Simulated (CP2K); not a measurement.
**CH8AlBOSi (SMILES [BH2][AlH][O][SiH2]C) at PM6**

What is the vertical electron affinity of CH8AlBOSi at PM6? 

Program for the calculation: CP2K 2026.2.

4 further runs of the same task are left out: 1 that didn't finish, 3 set aside as unsound or not needed.

### Step 1. The structure to begin with

CH8AlBOSi: 13 atoms, total charge 0, spin state singlet. As SMILES, `[BH2][AlH][O][SiH2]C`. Geometry: a rough force-field guess. This is one conformer, not always the lowest.

Bond lengths: B1–Al2 2.031 Å, Al2–O3 1.811 Å, O3–Si4 1.788 Å, Si4–C5 1.915 Å, B1–H6 1.172 Å, B1–H7 1.219 Å, Al2–H8 1.554 Å, Si4–H9 1.421 Å, Si4–H10 1.432 Å, C5–H11 1.079 Å, C5–H12 1.077 Å, C5–H13 1.110 Å. Some angles: B1–Al2–O3 119.0°, Al2–O3–Si4 108.1°, O3–Si4–C5 106.3°, B1–Al2–H8 121.2°, O3–Al2–H8 119.8°, Al2–B1–H6 124.4°, Al2–B1–H7 120.0°, O3–Si4–H9 109.5°, O3–Si4–H10 108.8°, C5–Si4–H9 110.9°.

### Step 2. Energy and forces at PM6

job.inp

```
&GLOBAL
    PROJECT job
    RUN_TYPE ENERGY_FORCE
    PRINT_LEVEL MEDIUM
&END GLOBAL
&FORCE_EVAL
    METHOD Quickstep
    &DFT
        ! Quickstep
        &QS
            METHOD PM6
            EPS_DEFAULT 1.0E-10
            &SE
                &COULOMB
                    CUTOFF [angstrom] 50
                    RC_RANGE [angstrom] 0
                &END COULOMB
                &EXCHANGE
                    CUTOFF [angstrom] 50
                    RC_RANGE [angstrom] 0
                &END EXCHANGE
            &END SE
        &END QS
        ! isolated system
        &POISSON
            PERIODIC NONE
            POISSON_SOLVER ANALYTIC
        &END POISSON
        &SCF
            SCF_GUESS ATOMIC
            EPS_SCF 1.0E-06
            MAX_SCF 150
            &DIAGONALIZATION
                ALGORITHM STANDARD
            &END DIAGONALIZATION
            &MIXING
                METHOD DIRECT_P_MIXING
                ALPHA 0.4
            &END MIXING
        &END SCF
        &PRINT
            &MOMENTS
                PERIODIC F
                REFERENCE COM
                MAX_MOMENT 1
            &END MOMENTS
            &MO ON
                ENERGIES T
                OCCUPATION_NUMBERS T
                NDIGITS 6
                &EACH
                    QS_SCF 0
                &END EACH
                ADD_LAST NUMERIC
            &END MO
            &HIRSHFELD OFF
            &END HIRSHFELD
        &END PRINT
    &END DFT
    ! atoms, cell and kinds
    &SUBSYS
        ! box in angstrom
        &CELL
            ABC 12.8 14.3 10.8
            PERIODIC NONE
        &END CELL
        &COORD
            B      5.635800     9.623550     4.821600
            Al     5.234900     7.780550     5.573800
            O      6.375300     7.059550     6.781600
            Si     7.687800     6.240450     5.884300
            C      6.979400     4.553650     5.318000
            H      6.534000    10.296150     5.160500
            H      4.873100    10.132150     4.018400
            H      4.014300     6.956850     5.075800
            H      8.063300     7.032650     4.766200
            H      8.785700     6.015050     6.775000
            H      7.775700     4.015450     4.828500
            H      6.135500     4.705450     4.666700
            H      6.606200     4.003850     6.206500
        &END COORD
    &END SUBSYS
    &PRINT
        &FORCES ON
        &END FORCES
    &END PRINT
&END FORCE_EVAL
```

On the command line:

```console
$ OMP_NUM_THREADS=1 cp2k.psmp -i job.inp -o job.out
```

What it wrote:

```text
CP2K| version string:                                       CP2K version 2026.2
[...]
 GLOBAL| Method name                                                        CP2K
[...]
 GLOBAL| Run type                                                   ENERGY_FORCE
[...]
                             - Atoms:                                         13
[...]
                             - Spherical basis functions:                     38
[...]
 Number of electrons:                                                         28
[...]
     1 P_Mix/Diag. 0.40E+00    0.0     0.65634454       -18.6428584311 -1.86E+01
[...]
    17 DIIS/Diag.  0.50E-07    0.0     0.00000015       -25.8189887622 -1.97E-12
  *** SCF run converged in    17 steps ***
  Core-core repulsion energy [eV]:                           1593.96358714480903
  Core Hamiltonian energy [eV]:                             -1127.52150499995014
  Two-electron integral energy [eV]:                        -2338.02499228486431
  Electronic energy [eV]:                                   -2296.53400114238229
  Total energy [eV]:                                         -702.57041399757316
  Atomic reference energy [eV]:                               700.43125894473326
  Heat of formation [kcal/mol]:                               -49.33009132427796
[...]
 SE_DIPOLE| Moment [Debye]          0.57343546      -0.54417190       1.93062050
 SE_DIPOLE| Derivative [a.u.]       0.00000000       0.00000000       0.00000000
 ENERGY| Total FORCE_EVAL ( QS ) energy [hartree]            -25.818988762245475
 FORCES| Atomic forces [hartree/bohr]
 FORCES|   Atom     x               y               z               |f|
 FORCES|      1 -2.06912306E-02 -4.30840907E-03 -2.64422470E-03   2.12997966E-02
 FORCES|      2  4.92344736E-02 -3.68508692E-03  1.44653213E-02   5.14476314E-02
 FORCES|      3  1.96158431E-02 -9.26351838E-03 -5.51223050E-02   5.92373412E-02
 FORCES|      4 -8.08528093E-02  4.75385321E-03  3.10722150E-02   8.67482474E-02
 FORCES|      5  8.70825957E-03  3.04448906E-02  1.92140224E-02   3.70392198E-02
 FORCES|      6  8.16134491E-03  7.00136554E-04  3.23223688E-03   8.80596940E-03
 FORCES|      7  9.45602890E-03 -1.01284748E-02  9.05593667E-03   1.65533221E-02
 FORCES|      8 -4.90980536E-03 -6.53586140E-03  3.46034059E-03   8.87680291E-03
 FORCES|      9  3.92310383E-03  7.53706724E-03 -1.08137488E-02   1.37526466E-02
 FORCES|     10  6.35126160E-03  1.75913692E-03  5.43643902E-03   8.54329888E-03
 FORCES|     11  3.56734359E-03 -8.45222285E-03 -4.54245435E-03   1.02371824E-02
 FORCES|     12 -6.11655229E-03 -3.22154783E-03 -8.00428292E-03   1.05763475E-02
 FORCES|     13  3.55273834E-03  4.00036656E-04 -4.80949602E-03   5.99276489E-03
[...]
```

Wall time 0.91 s (1 thread of Intel Xeon Platinum 8375C at 2.90GHz (Ice Lake), shared host); peak memory 0.19 GiB.

### Step 3. The doublet anion, same level

job.inp

```
&global
  project_name job
  run_type ENERGY_FORCE
  print_level MEDIUM
&end
&force_eval
  method QS
  &dft
    charge -1
    multiplicity 2
    uks T
    &qs
      method PM6
      eps_default 1.0E-10
      &se
        &coulomb
          cutoff [angstrom] 50
          rc_range [angstrom] 0
        &end
        &exchange
          cutoff [angstrom] 50
          rc_range [angstrom] 0
        &end
      &end
    &end
    # isolated system
    &poisson
      periodic NONE
      poisson_solver ANALYTIC
    &end
    # self-consistent field
    &scf
      scf_guess ATOMIC
      eps_scf 1.0E-06
      max_scf 50
      &ot ON
        minimizer DIIS
        preconditioner FULL_ALL
      &end
      &outer_scf
        eps_scf 1.0E-06
        max_scf 10
      &end
    &end
    &print
      &moments
        periodic F
        reference COM
        max_moment 1
      &end
      &mo_cubes
        nlumo 1
        nhomo -1
        write_cube F
      &end
      &hirshfeld OFF
      &end
    &end
  &end
  # structure
  &subsys
    &cell
      abc [angstrom] 12.8 14.3 10.8
      periodic NONE
    &end
    &coord
      B      5.635800     9.623550     4.821600
      Al     5.234900     7.780550     5.573800
      O      6.375300     7.059550     6.781600
      Si     7.687800     6.240450     5.884300
      C      6.979400     4.553650     5.318000
      H      6.534000    10.296150     5.160500
      H      4.873100    10.132150     4.018400
      H      4.014300     6.956850     5.075800
      H      8.063300     7.032650     4.766200
      H      8.785700     6.015050     6.775000
      H      7.775700     4.015450     4.828500
      H      6.135500     4.705450     4.666700
      H      6.606200     4.003850     6.206500
    &end
  &end
  &print
    &forces ON
    &end
  &end
&end
```

On the command line:

```console
$ OMP_NUM_THREADS=1 cp2k.psmp -i job.inp -o job.out
```

What it wrote (excerpt; [...] marks lines left out):

```text
CP2K| version string:                                       CP2K version 2026.2
[...]
 GLOBAL| Method name                                                        CP2K
[...]
 GLOBAL| Run type                                                   ENERGY_FORCE
[...]
                             - Atoms:                                         13
[...]
                             - Spherical basis functions:                     38
[...]
 Number of electrons:                                                         15
[...]
     1 OT DIIS     0.15E+00    0.0     0.13021436       -19.6969772398 -1.97E+01
[...]
     7 OT DIIS     0.15E+00    0.0     0.00000067       -25.8706921139 -8.29E-10
  *** SCF run converged in     7 steps ***
  Core-core repulsion energy [eV]:                           1593.96358714480903
  Core Hamiltonian energy [eV]:                             -1147.79282904862680
  Two-electron integral energy [eV]:                        -2300.29618368418642
  Electronic energy [eV]:                                   -2297.94092089072001
  Total energy [eV]:                                         -703.97733374591098
  Atomic reference energy [eV]:                               700.43125894473326
  Heat of formation [kcal/mol]:                               -81.77443404702399
[...]
 SE_DIPOLE| Moment [Debye]         -2.85475573       8.93232348      -1.30217920
 SE_DIPOLE| Derivative [a.u.]       0.00000000       0.00000000       0.00000000
 *** WARNING in qs_scf_post_se.F:140 :: Printing of MO cube files not ***
 *** implemented for Semi-Empirical method.                           ***
 ENERGY| Total FORCE_EVAL ( QS ) energy [hartree]            -25.870692114182376
[...]
```

Wall time 1.9 s (1 thread of Intel Xeon Platinum 8375C at 2.90GHz (Ice Lake), shared host); peak memory 0.19 GiB.

### Step 4. Outcome

At PM6:

| quantity | value |
| --- | --- |
| singlet CH8AlBOSi: total energy | -25.81899 Eh |
| singlet CH8AlBOSi: dipole moment | 2.09 D |
| singlet CH8AlBOSi: HOMO energy | -9.92 eV |
| singlet CH8AlBOSi: heat of formation at this unrelaxed shape | -49.3 kcal/mol |
| singlet CH8AlBOSi: largest force on an atom | 4.461 eV/Å |
| doublet anion: total energy | -25.87069 Eh |
| doublet anion: heat of formation at this unrelaxed shape | -81.8 kcal/mol |
| doublet anion: largest force on an atom | 5.585 eV/Å |
| vertical electron affinity (to the doublet anion) | 1.407 eV |

What this shows: At fixed nuclei the extra electron is bound by 1.41 eV (136 kJ/mol). The largest force (singlet CH8AlBOSi) is 4.46 eV/Å: the shape isn't a stationary point for this species at this level. A minimal valence basis can't be trusted even for the sign of an electron affinity.
